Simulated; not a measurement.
# TeRu: a trial structure relaxed, part 3 of 3

Aim: relax a trial structure of TeRu and see where it ends.

DFT PBE, scalar-relativistic, plane waves, PAW. The steps go on from the part before.

## Step 4: Another rough relaxation

The end of the coarse run is made exact in the group found at a tolerance of 0.06 Å and reduced to its primitive cell.

Input file input.yaml:

```yaml
crystal:
  lattice:
    - [3.7328812635, 0.0, 0.0]
    - [0.0, 3.7328812635, 0.0]
    - [0.0, 0.0, 3.0532986013]
  atoms:
    - { symbol: Te, position: [0.5, 0.5, 0.0] }
    - { symbol: Ru, position: [0.0, 0.0, 0.0] }
basis:
  ecutwfc: 420
kpoints:
  mp_grid: { grid: [6, 6, 6] }
hamiltonian:
  xc: pbe
scf:
  occupations: { method: gaussian, width: 0.1 }
  lower_state_search: "off"
output:
  forces: true
  stress: true
  eigenvalues: true
relax:
  adjacent_minimum: "off"
  f_tol: 0.04
  max_steps: 70
  cell: { stress_tol: 0.4 }
```

On the command line:

```console
$ dft run input.yaml --threads 1 --pin off --max-ram 2560MiB --backend cpu --events-out ev --progress --plain --runs-dir out
```

The log of the run (excerpt; [...] marks lines left out):

```text
[...]
relax step   2: F+E_penalty+E_count = -12857.14803941 eV  Δ(F+E_penalty+E_count) = -1.975e-8 eV  max|allowed force component| = 7.889e-30 eV/Å  Δτ_max = 0.0000 Å  P = +0.182 GPa  Ω = 42.546 Å³  stress off target by 3.33e-1 GPa  SCF on the basis re-selected at this cell (its energy is not [...]
SCF converged after 6 iterations
Free energy (F): -12857.148039 eV
[...]
E sigma→0 (E₀):  -12857.138312 eV
[...]
--- Relaxed structure (1 steps of the walk, 1 accepted, 1 SCFs on fresh bases) ---
  F+E_penalty+E_count = -12857.14803941 eV   max|allowed force component| = 7.889e-30 eV/Å   (the final SCF, on the basis selected at the relaxed cell)
  cell:  # Å, volume = 42.5459 Å³
    - [3.7328812635, 0.0, 0.0]
    - [0.0, 3.7328812635, 0.0]
    - [0.0, 0.0, 3.0532986013]
  atoms:
    - { symbol: Te, position: [0.5, 0.5, 0.0] }
    - { symbol: Ru, position: [0.0, 0.0, 0.0] }
```

It took 4.9 s on 1 thread of Arm Neoverse V1, shared host; peak memory 0.33 GiB.

## Step 5: Spin check on a coarse mesh

input.yaml, as its differences from that of step 4:

```diff
@@ -7,3 +7,3 @@
     - { symbol: Te, position: [0.5, 0.5, 0.0] }
-    - { symbol: Ru, position: [0.0, 0.0, 0.0] }
+    - { symbol: Ru, position: [0.0, 0.0, 0.0], spin: 1.0 }
 basis:
@@ -21,6 +21,4 @@
   eigenvalues: true
-relax:
-  adjacent_minimum: "off"
-  f_tol: 0.04
-  max_steps: 70
-  cell: { stress_tol: 0.4 }
+  populations: true
+magnetization:
+  spin_polarized: true
```

On the command line:

```console
$ dft run input.yaml --threads 1 --pin off --max-ram 2560MiB --backend cpu --events-out ev --progress --plain --runs-dir out
```

The log of the run (excerpt; [...] marks lines left out):

```text
[...]
SCF converged after 17 iterations
Magnetization: 0.3642 μB (16.1821 up, 15.8179 down)
Absolute magnetization: 0.3756 μB (∫|ρ↑−ρ↓|, with the PAW one-centre terms)
Spin contamination: 0.0024 ħ² per cell (⟨S²⟩ above its minimum at these occupations)
Per-site moments (μB) at R_I (Å): [(0.0014080222731030609, 1.0888125825988362), (0.3195131751803621, 1.0888125825988362)]
Free energy (F): -12857.149196 eV
[...]
--- Stress (GPa, compression-positive) ---
        0.618903       0.000000       0.000000
        0.000000       0.618903       0.000000
        0.000000       0.000000      -0.202131
  P = ⅓ Tr σ = 0.3452 GPa (3.452 kbar)
--- Band table (eV; the first three rows and the last of 80) ---
[... band rows left out ...]
[...]
--- Löwdin populations: 2 sites ---
  site symbol       q [e]    m [muB]
     0     Te     15.6452     0.0048
     1     Ru     16.1955     0.3588
  spilling = 0.004977 (of n_electrons = 32.000000)
```

Wall time 9.3 s (1 thread of Arm Neoverse V1, shared host); peak memory 0.34 GiB.

Site by site:

```tsv
atom	moment in the atom's sphere (μB)	Löwdin electrons
Te1	0.00	15.65
Ru2	0.32	16.20
```

The Löwdin counts miss 0.16 of the 32 electrons, which the atomic orbitals do not span, so they are no charges.

The same cell is solved with trial moments on Ru. The largest site moment that stays is 0.32 μB and the cell's total 0.36 μB. The workflow keeps spin only above 0.25 μB on a site, so spin is kept from here on.

## Step 6: Full relaxation

The end of the coarse run is made exact in the group found at a tolerance of 0.06 Å and reduced to its primitive cell.

Input file input.yaml:

```yaml
crystal:
  lattice:
    - [3.7328812635, 0.0, 0.0]
    - [0.0, 3.7328812635, 0.0]
    - [0.0, 0.0, 3.0532986013]
  atoms:
    - { symbol: Te, position: [0.5, 0.5, 0.0] }
    - { symbol: Ru, position: [0.0, 0.0, 0.0], spin: 0.35 }
basis:
  ecutwfc: 420
kpoints:
  mp_grid: { grid: [16, 16, 18] }
hamiltonian:
  xc: pbe
scf:
  occupations: { method: gaussian, width: 0.1 }
output:
  forces: true
  stress: true
  eigenvalues: true
  populations: true
magnetization:
  spin_polarized: true
relax:
  adjacent_minimum: "off"
  f_tol: 0.01
  max_steps: 80
  cell: { stress_tol: 0.05 }
```

On the command line:

```console
$ dft run input.yaml --threads 1 --pin off --max-ram 2560MiB --backend cpu --events-out ev --progress --plain --runs-dir out
```

The log of the run (excerpt; [...] marks lines left out):

```text
Warning: RAYON_NUM_THREADS=1 ignored (pool sized by the plan → 1); use --threads N
[...]
[... 4 set-up lines as earlier in the session ...]
[...]
Crystal: 2 atoms, lattice volume = 42.546 Å³
Basis set: ecut = 420 eV, 827 PW (Γ), exchange–correlation on 50×50×48 points (8 copies of the dense FFT grid, shifted against one another)
[...]
WARN: the starting moments were not kept: the SCF closed with an absolute magnetisation of 3.6e-5 μB, where they sum to 0.35 μB in size (1 site). That is at most 0.1 of that sum. Measured as dr2_m measures the in/out step, that magnetisation stands 6.0e-10 eV from none, at or under the [...]
  F+E_penalty+E_count = -12857.19314598 eV   max|allowed force component| = 1.154e-29 eV/Å   (the final SCF, on the basis selected at the relaxed cell)
  cell:  # Å, volume = 42.5656 Å³
    - [3.7355172773286287, -1.287099540860668e-35, 0.0]
    - [-1.287099540860668e-35, 3.7355172773286287, 0.0]
    - [0.0, 0.0, 3.0504028885846153]
  atoms:
    - { symbol: Te, position: [0.49999999999999994, 0.49999999999999994, 0.0] }
    - { symbol: Ru, position: [-9.084942602601213e-37, 1.9996320806418614e-37, 0.0] }
--- Löwdin populations: 2 sites ---
  site symbol       q [e]    m [muB]
     0     Te     15.6474     0.0000
     1     Ru     16.1998    -0.0000
  spilling = 0.004775 (of n_electrons = 32.000000)
```

Wall time 4.7 min (1 thread of Arm Neoverse V1, shared host); peak memory 0.83 GiB.

Step by step:

| step | E - E(step 1) (eV/cell) | largest force component (eV/Å) | pressure (GPa) | volume (Å³) |
| --- | --- | --- | --- | --- |
| 1 | 0.0000 | 0.0000 | 0.12 | 42.55 |
| 2 | 0.0000 | 0.0000 | -0.08 | 42.60 |
| 3 | 0.0000 | 0.0000 | 0.03 | 42.55 |
| 4 | 0.0000 | 0.0000 | 0.00 | 42.57 |
| 5 | 0.0000 | 0.0000 | 0.00 | 42.57 |

Step 1 is the start. Step 5 repeats the geometry before it on a plane-wave basis chosen anew for that cell, so its energy need not be comparable with the rows above.

|  | before | after | change |
| --- | --- | --- | --- |
| a (Å) | 3.733 | 3.736 | +0.1 % |
| b (Å) | 3.733 | 3.736 | +0.1 % |
| c (Å) | 3.053 | 3.050 | -0.1 % |
| volume (Å³/atom) | 21.27 | 21.28 | 0.0 % |
| shortest distance (Å) | 2.640 | 2.641 | +0.1 % |
| space group (0.01 Å) | P4/mmm | P4/mmm | same |

Forces and stress were held to the start's 16 operations: a distortion of lower symmetry was not tested.

By site:

```tsv
atom	Löwdin electrons
Te1	15.65
Ru2	16.20
```

The Löwdin counts miss 0.15 of the 32 electrons, which the atomic orbitals do not span, so they are no charges.

## Step 7: Summary of results

The summary covers parts 1 to 3. Changes of volume or cell count from the first structure of part 1.

```
                              quantity                                                                      value
symmetry at the end (tolerance 0.05 Å)                                               space group P4/mmm (No. 123)
                     conventional cell  a = 3.736 Å, b = 3.736 Å, c = 3.050 Å, α = 90.00°, β = 90.00°, γ = 90.00°
                                volume                                                              21.28 Å³/atom
              energy over the elements                                                              +0.73 eV/atom
                       gap on the mesh                                                               none (metal)
```

The space group P4/mmm (No. 123) is kept, and the volume per atom shrinks by 18.9 % from the first guess. The formation energy is positive, so the separate elements lie lower. No finished test with a distortion of lower symmetry is shown, so the end may be a saddle point. Spin-orbit coupling is left out for Te. Other magnetic orders were not searched.
